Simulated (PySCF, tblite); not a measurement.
# C8H15B: geometry, infrared bands and NMR shifts

What infrared bands and NMR shifts should C8H15B (`B1CCCC[C@@H]1C1CC1`) show?

Programs: tblite 0.8.0 and PySCF 2.14.0, with density-fitted response routines of our own. Each step states its level of theory. These are calculated values for one molecule in the gas phase, unless marked as measured. Atoms are numbered from 0 throughout.

### 1 The starting structure

24 atoms, charge 0, multiplicity 1; geometry from: force field or distance geometry start.

Bonds of the start (Å): B0–C1 1.58, C1–C2 1.54, C2–C3 1.56, C3–C4 1.54, C4–C5 1.54, C5–C6 1.53, C6–C7 1.52, C7–C8 1.53, C5–B0 1.61, C8–C6 1.52, B0–H9 1.19, C1–H10 1.12, C1–H11 1.10, C2–H12 1.12, C2–H13 1.11, C3–H14 1.11, C3–H15 1.09, C4–H16 1.12, C4–H17 1.11, C5–H18 1.10, C6–H19 1.12, C7–H20 1.12, C7–H21 1.11, C8–H22 1.10, C8–H23 1.12.

### 2 Relaxing the molecule with GFN2-xTB

What the job is given:

```
{"job": {"kind": "relax", "xc": "GFN2-xTB", "basis": "xTB"}, "charge": 0, "multiplicity": 1}
B      0.403200    -1.334800     0.380000
C      1.928300    -1.427300    -0.038500
C      2.641600    -0.079000     0.139300
C      1.868200     1.065400    -0.578800
C      0.453100     1.216400     0.020200
C     -0.401500    -0.055000    -0.174000
C     -1.730500     0.092800     0.575400
C     -2.820700     0.825400    -0.179600
C     -2.899000    -0.690300    -0.002400
H     -0.207000    -2.350800     0.451200
H      2.430900    -2.192100     0.607300
H      1.995200    -1.763300    -1.086300
H      2.730000     0.164700     1.227900
H      3.660400    -0.144800    -0.293300
H      2.423500     2.018000    -0.432000
H      1.804700     0.851300    -1.648800
H     -0.046200     2.071500    -0.495600
H      0.530900     1.470300     1.093200
H     -0.563900    -0.209700    -1.254600
H     -1.742700     0.234900     1.687800
H     -3.538400     1.393200     0.461600
H     -2.578400     1.141200    -1.217500
H     -2.691500    -1.257400    -0.917000
H     -3.662000    -1.020600     0.745100
```

Run with:

```
> OMP_NUM_THREADS=1 python probes_run.py task.json out
```

This one command runs all jobs of the session in turn.

Log:

```text
step      E/eV     max force
  0    -706.52388    2.267
  1    -706.81121    1.635
  2    -707.03103    0.747
  3    -707.07547    0.412
  4    -707.09972    0.336
  5    -707.11086    0.304
  6    -707.12133    0.257
  7    -707.12604    0.141
  8    -707.12936    0.108
  9    -707.13127    0.098
 10    -707.13242    0.081
 11    -707.13344    0.071
 12    -707.13468    0.082
 13    -707.13606    0.098
 14    -707.13742    0.090
 15    -707.13866    0.063
 16    -707.13976    0.065
 17    -707.14060    0.056
 18    -707.14114    0.053
 19    -707.14158    0.046
 20    -707.14203    0.044
 21    -707.14248    0.041
 22    -707.14280    0.033
 23    -707.14303    0.032
 24    -707.14324    0.036
 25    -707.14344    0.034
 26    -707.14361    0.031
 27    -707.14374    0.025
 28    -707.14386    0.024
 29    -707.14399    0.026
 30    -707.14413    0.025
 31    -707.14421    0.017
 32    -707.14426    0.017
 33    -707.14429    0.015
 34    -707.14433    0.013
 35    -707.14436    0.014
 36    -707.14439    0.013
 37    -707.14443    0.014
 38    -707.14447    0.015
 39    -707.14452    0.016
 40    -707.14458    0.016
 41    -707.14465    0.020
 42    -707.14474    0.023
 43    -707.14485    0.023
 44    -707.14497    0.021
 45    -707.14507    0.019
 46    -707.14513    0.015
 47    -707.14516    0.015
 48    -707.14519    0.015
 49    -707.14522    0.014
 50    -707.14526    0.014
 51    -707.14529    0.012
 52    -707.14532    0.012
 53    -707.14535    0.013
 54    -707.14538    0.016
 55    -707.14541    0.014
 56    -707.14543    0.008
```

Along the way: (not every step is listed)

```tsv
step	energy from step 0 (eV)	largest force (eV/Å)
0	0.0000	2.2668
1	-0.2873	1.6354
2	-0.5072	0.7467
3	-0.5516	0.4123
4	-0.5758	0.3360
5	-0.5870	0.3041
6	-0.5974	0.2567
7	-0.6022	0.1412
8	-0.6055	0.1084
12	-0.6108	0.0819
16	-0.6159	0.0653
20	-0.6182	0.0437
24	-0.6194	0.0363
28	-0.6200	0.0241
32	-0.6204	0.0167
36	-0.6205	0.0129
40	-0.6207	0.0159
44	-0.6211	0.0214
48	-0.6213	0.0149
51	-0.6214	0.0121
52	-0.6214	0.0121
53	-0.6215	0.0127
54	-0.6215	0.0158
55	-0.6215	0.0139
56	-0.6216	0.0081
```

Distances of close pairs at the start and the end, largest changes first:

```tsv
bond	before (Å)	after (Å)	change (Å)
C8–H23	1.118	1.079	-0.039
C7–H20	1.117	1.080	-0.038
C6–H19	1.122	1.084	-0.037
C7–H21	1.112	1.080	-0.032
C2–C3	1.557	1.526	-0.031
B0–C5	1.610	1.580	-0.030
C7–C8	1.528	1.500	-0.028
C1–H10	1.120	1.093	-0.028
```

The final coordinates are the input of the step that follows.

### 3 Harmonic vibrations with GFN2-xTB

What the job is given:

```
{"job": {"kind": "ir", "xc": "GFN2-xTB", "basis": "xTB"}, "charge": 0, "multiplicity": 1}
B      0.395081    -1.403344     0.180397
C      1.957375    -1.420472    -0.001214
C      2.636917    -0.053833     0.145861
C      1.852571     1.042185    -0.568828
C      0.458473     1.198286     0.030527
C     -0.385439    -0.073144    -0.162498
C     -1.732525     0.089397     0.516991
C     -2.838601     0.834456    -0.169357
C     -2.934180    -0.650742     0.015878
H     -0.186271    -2.381732     0.459849
H      2.457230    -2.143485     0.647648
H      2.130828    -1.783970    -1.022018
H      2.704654     0.197543     1.207144
H      3.655926    -0.094251    -0.248197
H      2.392427     1.988590    -0.485225
H      1.770340     0.798638    -1.630872
H     -0.049022     2.052948    -0.424340
H      0.550599     1.403968     1.100026
H     -0.584950    -0.160898    -1.242140
H     -1.658681     0.217958     1.590891
H     -3.485449     1.469817     0.416884
H     -2.658199     1.206956    -1.166962
H     -2.816756    -1.280678    -0.852904
H     -3.644081    -1.034429     0.732864
```

Log:

```text
mode    cm-1     km/mol
  1      65.1      0.07
  2      74.9      0.20
  3     146.5      0.93
  4     170.5      0.29
  5     232.2      1.02
  6     304.7      0.40
  7     336.6      0.85
  8     413.3      0.82
  9     420.9      0.44
 10     453.3      0.43
 11     496.9      0.68
 12     656.2     14.97
 13     719.3     33.24
 14     800.1     11.26
 15     825.1     62.32
 16     853.2      0.87
 17     857.3      0.78
 18     884.5      4.66
 19     906.0      0.84
 20     915.8     13.26
 21     952.0      0.69
 22     987.4      8.70
 23     998.0     14.39
 24    1004.4     13.30
 25    1028.8      6.34
 26    1064.2      4.24
 27    1069.5      0.85
 28    1073.8      5.91
 29    1106.0     32.66
 30    1111.5      1.25
 31    1129.1     14.04
 32    1144.6      0.41
 33    1153.9     49.07
 34    1158.6      0.61
 35    1200.0     11.30
 36    1219.7      1.98
 37    1229.3     34.60
 38    1245.4      0.99
 39    1258.8      0.94
 40    1276.9     18.62
 41    1307.6     10.40
 42    1339.5      2.82
 43    1349.8      2.85
 44    1357.6      1.40
 45    1394.1     14.03
 46    1445.3      0.17
 47    1461.1      8.29
 48    1490.5      0.23
 49    1494.3      1.40
 50    1497.1      1.67
 51    1508.9      0.02
 52    2629.1    141.54
 53    2860.8     30.18
 54    2912.7     24.21
 55    2951.8     45.78
 56    2952.8     38.35
 57    2958.2     17.77
 58    2969.9     13.28
 59    2974.5    101.38
 60    2977.4     78.73
 61    2979.6    127.01
 62    3033.4     38.06
 63    3081.9     21.83
 64    3084.4     14.66
 65    3087.8     36.80
 66    3104.1     87.07
```

The strongest bands and the atoms that carry them (share of the mass-weighted mode):

```tsv
cm⁻¹	km/mol	atoms
825	62.3	B0 25 %
1154	49.1	B0 17 %, H16 12 %, H14 10 %
2629	141.5	H9 92 %
2952	45.8	H16 39 %, H13 23 %, H17 21 %
2974	101.4	H17 41 %, H10 27 %, H16 17 %
2977	78.7	H14 43 %, H15 40 %
2980	127.0	H12 45 %, H10 19 %, H15 12 %
3104	87.1	H22 28 %, H23 26 %, H20 20 %, H21 14 %
```

### 4 Nuclear shieldings: PBE0/pcSseg-1

The job, as its differences from that of step 3:

```diff
@@ -1,2 +1,2 @@
-{"job": {"kind": "ir", "xc": "GFN2-xTB", "basis": "xTB"}, "charge": 0, "multiplicity": 1}
+{"job": {"kind": "nmr", "xc": "PBE0", "basis": "pcSseg-1"}, "charge": 0, "multiplicity": 1}
 B      0.395081    -1.403344     0.180397
```

Level: GIAO PBE0/pcSseg-1 NMR shielding, non-relativistic, gas phase.

Log:

```text
coarse grid: 19080 points
cycle   1  E = -338.1118126634  dE =  1.114e+00  |g| = 4.889e-01  |ddm| = 4.254e+00
cycle   2  E = -338.0979031654  dE =  1.391e-02  |g| = 5.597e-01  |ddm| = 1.015e+00
cycle   3  E = -338.1804056382  dE = -8.250e-02  |g| = 4.443e-02  |ddm| = 5.895e-01
cycle   4  E = -338.1807779491  dE = -3.723e-04  |g| = 1.957e-02  |ddm| = 6.864e-02
cycle   5  E = -338.1808590612  dE = -8.111e-05  |g| = 7.252e-03  |ddm| = 2.377e-02
cycle   6  E = -338.1808716345  dE = -1.257e-05  |g| = 7.883e-04  |ddm| = 6.833e-03
cycle   7  E = -338.1808717714  dE = -1.369e-07  |g| = 2.822e-04  |ddm| = 1.127e-03
final grid: 181456 points
cycle   8  E = -338.2353079806  dE = -7.267e-05  |g| = 9.808e-03  |ddm| = 4.625e-02
cycle   9  E = -338.2352980538  dE =  9.927e-06  |g| = 1.173e-02  |ddm| = 2.064e-02
cycle  10  E = -338.2353337276  dE = -3.567e-05  |g| = 5.838e-04  |ddm| = 1.144e-02
cycle  11  E = -338.2353337937  dE = -6.606e-08  |g| = 2.655e-04  |ddm| = 8.790e-04
cycle  12  E = -338.2353338102  dE = -1.649e-08  |g| = 5.725e-05  |ddm| = 2.736e-04
cycle  13  E = -338.2353338109  dE = -7.662e-10  |g| = 1.106e-05  |ddm| = 6.617e-05
converged SCF energy = -338.2353338109

GIAO shielding tensors (ppm)
atom      isotropic    diamagn.    paramagn.     s11        s22        s33       span
  0 B        9.609     189.102    -179.493    -66.865    -22.528    118.218    185.083
  1 C      156.841     251.836     -94.995    134.810    153.843    181.871     47.061
  2 C      158.242     246.966     -88.724    148.034    154.311    172.381     24.347
  3 C      155.362     247.654     -92.292    151.927    155.910    158.250      6.323
  4 C      151.365     247.400     -96.035    137.061    146.585    170.448     33.388
  5 C      137.140     249.602    -112.462    108.458    131.137    171.825     63.367
  6 C      167.874     243.386     -75.512    131.882    160.405    211.336     79.455
  7 C      177.724     254.106     -76.382    143.737    175.881    213.553     69.815
  8 C      180.617     254.393     -73.777    151.280    175.423    215.147     63.867
  9 H       23.553      31.161      -7.608     16.912     25.610     28.137     11.225
 10 H       29.546      29.655      -0.110     24.764     28.123     35.750     10.987
 11 H       30.880      30.326       0.554     26.759     28.983     36.899     10.140
 12 H       30.323      30.669      -0.345     26.532     28.814     35.625      9.093
 13 H       29.719      28.851       0.868     24.390     28.148     36.621     12.231
 14 H       29.739      29.959      -0.220     24.447     28.334     36.436     11.988
 15 H       30.375      31.858      -1.483     26.329     29.522     35.273      8.945
 16 H       29.527      32.760      -3.233     23.771     30.666     34.143     10.372
 17 H       30.360      32.842      -2.482     26.016     30.813     34.251      8.235
 18 H       32.098      34.170      -2.072     26.066     34.407     35.821      9.755
 19 H       31.070      31.695      -0.625     24.433     29.361     39.416     14.983
 20 H       31.136      30.272       0.864     25.572     26.532     41.304     15.732
 21 H       31.690      32.130      -0.439     26.585     28.976     39.510     12.925
 22 H       31.538      31.986      -0.449     25.922     29.014     39.678     13.756
 23 H       31.132      30.144       0.989     25.360     26.479     41.557     16.197
```

Run time: 56 s. Hardware: 1 thread of Arm Neoverse V1, shared host; peak memory 1.1 GiB.

Shifts follow as δ = σ(reference) − σ, with reference shieldings (ppm) from runs at the same level and on the same kind of geometry: 1H TMS 31.72, 13C TMS 186.9, 11B BF3·OEt2 100.1. The references are single molecules in the gas phase.

```tsv
atoms	environment	σ (ppm)	δ (ppm)	δ scaled to CDCl3
C5	sp3 CH bonded to B	137.1	49.8	46.7
C4	sp3 CH2 in a ring	151.4	35.6	32.8
C3	sp3 CH2 in a ring	155.4	31.6	28.9
C1	sp3 CH2 bonded to B	156.8	30.1	27.4
C2	sp3 CH2 in a ring	158.2	28.7	26.1
C6	three-membered-ring carbon	167.9	19.1	16.7
C7	three-membered-ring carbon	177.7	9.2	7.1
C8	three-membered-ring carbon	180.6	6.3	4.2
H9	hydrogen on a boron bonded to 2 C, in a 6-membered ring	23.55	8.16	–
H16	hydrogen on an sp3 CH2 in a ring	29.53	2.19	2.17
H10	hydrogen on an sp3 CH2 bonded to B	29.55	2.17	2.15
H13	hydrogen on an sp3 CH2 in a ring	29.72	2.00	1.99
H14	hydrogen on an sp3 CH2 in a ring	29.74	1.98	1.97
H12	hydrogen on an sp3 CH2 in a ring	30.32	1.39	1.42
H17	hydrogen on an sp3 CH2 in a ring	30.36	1.36	1.38
H15	hydrogen on an sp3 CH2 in a ring	30.37	1.34	1.37
H11	hydrogen on an sp3 CH2 bonded to B	30.88	0.84	0.89
H19	hydrogen on a three-membered-ring carbon	31.07	0.65	0.72
H23	hydrogen on a three-membered-ring carbon	31.13	0.58	0.66
H20	hydrogen on a three-membered-ring carbon	31.14	0.58	0.65
H22	hydrogen on a three-membered-ring carbon	31.54	0.18	0.27
H21	hydrogen on a three-membered-ring carbon	31.69	0.03	0.13
H18	hydrogen on an sp3 CH bonded to B	32.10	-0.38	-0.25
B0	boron bonded to 2 C, H, in a 6-membered ring	9.6	90.5	–
```

The scaled column applies a straight-line fit of computed shieldings to shifts measured in CDCl3 (root-mean-square error 0.16 ppm for H, 1.9 ppm for C).

Charges from the same density, by scheme (e):

```tsv
atoms	Mulliken	IAO	Hirshfeld	ESP fit
B0	0.46	0.19	0.18	0.24
C1	-0.47	-0.41	-0.14	-0.05
C2	-0.21	-0.25	-0.07	0.02
C3	-0.21	-0.25	-0.07	0.05
C4	-0.16	-0.24	-0.07	-0.20
C5	-0.45	-0.24	-0.09	-0.01
C6	-0.26	-0.12	-0.04	-0.13
C7	-0.18	-0.30	-0.09	-0.36
C8	-0.18	-0.30	-0.09	-0.27
```

Mayer bond orders: B0–C1 0.99, C1–C2 1.05, C2–C3 1.04, C3–C4 1.04, C4–C5 1.02, C5–C6 1.00, C6–C7 0.96, C7–C8 0.98, C5–B0 0.93, C8–C6 0.97.

Ring of atoms B0, C1, C2, C3, C4, C5: NICS(0) 1.5, NICS(1) -1.3, NICS(1)zz 3.6 ppm (means of both faces).

Ring of atoms C6, C7, C8: NICS(0) -42.9, NICS(1) -8.4, NICS(1)zz -21.9 ppm (means of both faces).

In rings of three or four atoms NICS is ruled by the nearby σ bonds, so it says little on aromaticity.

### 5 Summary of results

```
                                   quantity                                                                                            value
  strongest single infrared mode (GFN2-xTB)                                                                            2629 cm⁻¹, 142 km/mol
               zero-point energy (GFN2-xTB)                                                                                   133.2 kcal/mol
     13C shifts against TMS (PBE0/pcSseg-1)                                                 49.8, 35.6, 31.6, 30.1, 28.7, 19.1, 9.2, 6.3 ppm
      1H shifts against TMS (PBE0/pcSseg-1)  8.16, 2.19, 2.17, 2.00, 1.98, 1.39, 1.36, 1.34, 0.84, 0.65, 0.58, 0.58, 0.18, 0.03 ppm and more
11B shifts against BF3·OEt2 (PBE0/pcSseg-1)                                                                                         90.5 ppm
```

Relaxing lowered the energy by 0.622 eV in 56 steps; the close pair that moved most is C8–H23, from 1.118 to 1.079 Å. All 66 modes are real, so the xTB geometry is a minimum. The strongest single mode, at 2629 cm⁻¹, moves mainly H9. GFN2-xTB is a fitted tight-binding method: band positions and strengths are rough. Its intensities can rank the bands wrongly. At PBE0/pcSseg-1: The largest span, 185 ppm, is at B0, where the paramagnetic term is -179 ppm.
